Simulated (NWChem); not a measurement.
# CH6AlClSi (SMILES [CH3][Al]([SiH3])[Cl]): levels of theory compared

Aim: a comparison of 3 runs (HF/STO-3G, HF/3-21G, B3LYP/6-31G*) of CH6AlClSi. 

The results are computed with NWChem 7.3.0.

## Step 1: The system as given

CH6AlClSi has 10 atoms, charge 0, and is taken as a singlet. SMILES: `[CH3][Al]([SiH3])[Cl]`. Geometry: relaxed at PBE0-D4/def2-TZVP.

Bond lengths: C1–Al2 1.942 Å, Al2–Si3 2.450 Å, Al2–Cl4 2.111 Å, C1–H5 1.095 Å, C1–H6 1.095 Å, C1–H7 1.092 Å, Si3–H8 1.488 Å, Si3–H9 1.492 Å, Si3–H10 1.492 Å. Some angles: C1–Al2–Si3 124.8°, C1–Al2–Cl4 118.4°, Si3–Al2–Cl4 116.8°, Al2–C1–H5 110.6°, Al2–C1–H6 110.6°, Al2–C1–H7 112.4°, Al2–Si3–H8 112.9°, Al2–Si3–H9 110.4°, Al2–Si3–H10 110.4°, H5–C1–H6 106.5°.

## Step 2: Energy and forces at HF/STO-3G (run 1)

Input file run.nw:

```
start run
title "CH6AlClSi gradient"
memory stack 880 mb heap 220 mb global 1100 mb
geometry units angstroms noautosym nocenter noautoz
C       -0.815000       1.561200      -0.814500
Al      -0.495100      -0.327300      -0.493100
Si       1.130500      -1.218900       1.108400
Cl      -1.617300      -1.735900      -1.593600
H        0.104300       2.056700      -1.143700
H       -1.125600       2.061900       0.108500
H       -1.584300       1.729400      -1.570900
H        1.154600      -2.706100       1.141200
H        0.826800      -0.730800       2.485300
H        2.504200      -0.741300       0.775200
end
basis spherical bse
* library STO-3G
end
scf
thresh 1e-08
maxiter 80
print low
end
task scf gradient
```

Command:

```sh
$ nwchem run.nw > run.out
```

Output:

```text
[...]
  functions       =    38
[...]
  wavefunction    = RHF
[...]
         Total SCF energy =  -1020.217987678668
      One-electron energy =  -1888.756489755709
      Two-electron energy =    632.709498620568
 Nuclear repulsion energy =    235.829003456473
        Time for solution =      1.6s
[...]
                         RHF ENERGY GRADIENTS
    atom               coordinates                        gradient
                 x          y          z           x          y          z
   1 C      -1.540127   2.950240  -1.539182   -0.003209   0.014290  -0.003235
   2 Al     -0.935603  -0.618507  -0.931824   -0.025398   0.004241  -0.024973
   3 Si      2.136335  -2.303387   2.094572    0.008680  -0.009030   0.008585
   4 Cl     -3.056254  -3.280375  -3.011467   -0.004681  -0.008715  -0.004592
   5 H       0.197098   3.886599  -2.161280    0.009124   0.004276  -0.001481
   6 H      -2.127076   3.896426   0.205035   -0.001308   0.004352   0.009165
   7 H      -2.993893   3.268092  -2.968571   -0.006339  -0.000805  -0.006232
   8 H       2.181878  -5.113787   2.156555   -0.000291  -0.033025  -0.000083
   9 H       1.562425  -1.381012   4.696536   -0.007415   0.012326   0.030946
  10 H       4.732252  -1.400854   1.464916    0.030838   0.012091  -0.008099
[...]
```

Run time: 3.3 s. Hardware: 1 thread of Intel Xeon Platinum 8488C (Sapphire Rapids), shared host; peak memory 0.098 GiB.

## Step 3: Energy and forces at HF/3-21G (run 2)

Input file job.xyz:

```xyz
10

C     -0.815000     1.561200    -0.814500
Al    -0.495100    -0.327300    -0.493100
Si     1.130500    -1.218900     1.108400
Cl    -1.617300    -1.735900    -1.593600
H      0.104300     2.056700    -1.143700
H     -1.125600     2.061900     0.108500
H     -1.584300     1.729400    -1.570900
H      1.154600    -2.706100     1.141200
H      0.826800    -0.730800     2.485300
H      2.504200    -0.741300     0.775200
```

Input file run.py:

```python
from ase.io import read
from ase.calculators.nwchem import NWChem

system = read('job.xyz')

calc = NWChem(
    label='job',
    theory='scf',
    memory='2200 mb',
    basis='3-21G',
    basispar='spherical bse',
    scf={'nopen': '0', 'rhf': None, 'thresh': '1e-08', 'maxiter': '80'},
)
system.calc = calc

forces = system.get_forces()
e = system.get_potential_energy()
print(f"E = {e:.6f} eV")
print("forces (eV/A):")
for s, f in zip(system.symbols, forces):
    print(f"{s:2s} {f[0]:10.5f} {f[1]:10.5f} {f[2]:10.5f}")
print("dipole (e A):", system.get_dipole_moment().round(4))
```

Command:

```sh
$ export ASE_NWCHEM_COMMAND="nwchem PREFIX.nwi > PREFIX.nwo"
$ python run.py
```

Output:

```text
E = -27932.485297 eV
forces (eV/A):
C    -0.11621    0.67353   -0.11477
Al    0.99440    0.65507    0.97707
Si    0.15941   -0.09318    0.15853
Cl   -0.99378   -1.18009   -0.97445
H    -0.19165   -0.05425    0.03255
H     0.02946   -0.05667   -0.19360
H     0.16630    0.00715    0.16357
H    -0.02479   -0.00915   -0.02443
H    -0.03759    0.02905    0.01332
H     0.01445    0.02864   -0.03780
dipole (e A): [0.211  0.5349 0.2065]
```

The calculator wrote job.nwi:

```
title "job"

permanent_dir job

scratch_dir job

start job

geometry units angstrom nocenter noautosym noautoz
  C  -8.1499999999999995e-01 1.5611999999999999e+00 -8.1450000000000000e-01
  Al -4.9509999999999998e-01 -3.2729999999999998e-01 -4.9309999999999998e-01
  Si 1.1305000000000001e+00 -1.2189000000000001e+00 1.1084000000000001e+00
  Cl -1.6173000000000000e+00 -1.7359000000000000e+00 -1.5935999999999999e+00
  H  1.0430000000000000e-01 2.0567000000000002e+00 -1.1436999999999999e+00
  H  -1.1255999999999999e+00 2.0619000000000001e+00 1.0850000000000000e-01
  H  -1.5843000000000000e+00 1.7294000000000000e+00 -1.5709000000000000e+00
  H  1.1546000000000001e+00 -2.7061000000000002e+00 1.1412000000000000e+00
  H  8.2679999999999998e-01 -7.3080000000000001e-01 2.4853000000000001e+00
  H  2.5042000000000000e+00 -7.4129999999999996e-01 7.7520000000000000e-01
end

memory 2200 mb

basis spherical bse noprint
   * library 3-21G
end

scf
  nopen 0
  rhf
  thresh 1e-08
  maxiter 80
end

task scf gradient
```

job.nwo, cut to the lines that bear on the results:

```text
[...]
      One-electron energy =  -1891.928165327256
[... 1 line left out ...]
 Nuclear repulsion energy =    235.829003456472
[... 46 lines left out ...]
                       ROHF Final Molecular Orbital Analysis
[... 257 lines left out ...]
     1   1 0 0      0.398762      0.000000    -39.898541
[...]
  wavefunction    =   RHF
                         RHF ENERGY GRADIENTS
    atom               coordinates                        gradient
                 x          y          z           x          y          z
   1 C      -1.540127   2.950240  -1.539182    0.002260  -0.013098   0.002232
   2 Al     -0.935603  -0.618507  -0.931824   -0.019338  -0.012739  -0.019001
   3 Si      2.136335  -2.303387   2.094572   -0.003100   0.001812  -0.003083
[... 6 lines of this table left out ...]
  10 H       4.732252  -1.400854   1.464916   -0.000281  -0.000557   0.000735
[...]
```

It took 4.5 s on 1 thread of Intel Xeon Platinum 8488C (Sapphire Rapids), shared host; peak memory 0.099 GiB.

## Step 4: Energy and forces at B3LYP/6-31G(d) (Cartesian functions) (run 3)

Input file sp.xyz:

```xyz
10
CH6AlClSi
C     -0.815000     1.561200    -0.814500
Al    -0.495100    -0.327300    -0.493100
Si     1.130500    -1.218900     1.108400
Cl    -1.617300    -1.735900    -1.593600
H      0.104300     2.056700    -1.143700
H     -1.125600     2.061900     0.108500
H     -1.584300     1.729400    -1.570900
H      1.154600    -2.706100     1.141200
H      0.826800    -0.730800     2.485300
H      2.504200    -0.741300     0.775200
```

Input file sp.nw:

```
start sp
title "CH6AlClSi"
memory 2200 mb

geometry units angstroms noautosym nocenter noautoz
load format xyz sp.xyz
end

basis
* library 6-31G*
end

dft
xc b3lyp
grid xfine
convergence energy 1e-08
iterations 100
mulliken
print medium
end

task dft gradient
```

Command:

```sh
$ nwchem sp.nw > sp.out
```

Output, cut to the lines that bear on the results:

```text
[...]
          Wavefunction type:  closed shell.
          No. of atoms     :    10
          No. of electrons :    56
[...]
          Charge           :     0
          Spin multiplicity:     1
[...]
          AO basis - number of functions:    84
[...]
              XC Information
              --------------
                         B3LYP Method XC Potential
                     Hartree-Fock (Exact) Exchange  0.200
                        Slater Exchange Functional  0.800 local
                    Becke 1988 Exchange Functional  0.720 non-local
              Lee-Yang-Parr Correlation Functional  0.810
                  VWN I RPA Correlation Functional  0.190 local
[...]
 d= 0,ls=0.0,diis     1  -1033.8694707105 -1.27D+03  1.28D-02  5.21D-01     3.6
[...]
 d= 0,ls=0.0,diis     8  -1033.9173170053  5.66D-10  3.97D-06  1.00D-07    24.8
         Total DFT energy =    -1033.917317005296
      One electron energy =    -1898.896661696940
           Coulomb energy =      704.717436047305
    Exchange-Corr. energy =      -75.567094812134
 Nuclear repulsion energy =      235.829003456473
[...]
      Total Density - Mulliken Population Analysis
     ---------------------------------------------
[...]
  wavefunction    = closed shell
                         DFT ENERGY GRADIENTS
    atom               coordinates                        gradient
                 x          y          z           x          y          z
   1 C      -1.540127   2.950240  -1.539182    0.000297  -0.001278   0.000255
   2 Al     -0.935603  -0.618507  -0.931824   -0.003734  -0.000574  -0.003671
   3 Si      2.136335  -2.303387   2.094572   -0.000122   0.000051  -0.000148
   4 Cl     -3.056254  -3.280375  -3.011467    0.004140   0.004729   0.004057
   5 H       0.197098   3.886599  -2.161280   -0.001519  -0.001389   0.000892
   6 H      -2.127076   3.896426   0.205035    0.000849  -0.001377  -0.001498
   7 H      -2.993893   3.268092  -2.968571    0.001431  -0.000873   0.001406
   8 H       2.181878  -5.113787   2.156555   -0.000366   0.000485  -0.000359
   9 H       1.562425  -1.381012   4.696536   -0.000246   0.000111  -0.000701
  10 H       4.732252  -1.400854   1.464916   -0.000731   0.000114  -0.000234
[...]
```

Wall time 36 s (1 thread of Intel Xeon Platinum 8488C (Sapphire Rapids), shared host); peak memory 0.15 GiB.

## Step 5: All runs side by side

| run | level | Cartesian functions | iteration cap | energy (Eh) | largest force (eV/Å) | wall time |
| --- | --- | --- | --- | --- | --- | --- |
| 1 | HF/STO-3G | no | 80 | -1020.217988 | 1.845 | 3.3 s |
| 2 | HF/3-21G | no | 80 | -1026.499910 | 1.825 | 4.5 s |
| 3 | B3LYP/6-31G* (Cartesian functions) | yes | 100 | -1033.917317 | 0.385 | 36 s |

## Step 6: Results

| quantity | value |
| --- | --- |
| run 3: total energy | -1033.91732 Eh |
| run 3: dipole moment | 2.02 D |
| run 3: HOMO energy | -7.25 eV |
| run 3: LUMO energy | -1.64 eV |
| run 3: HOMO–LUMO gap | 5.61 eV |
| run 3: largest force on an atom | 0.385 eV/Å |

In run 1 the basis is minimal, so the values are rough. All runs together took 44 s, the longest 36 s.
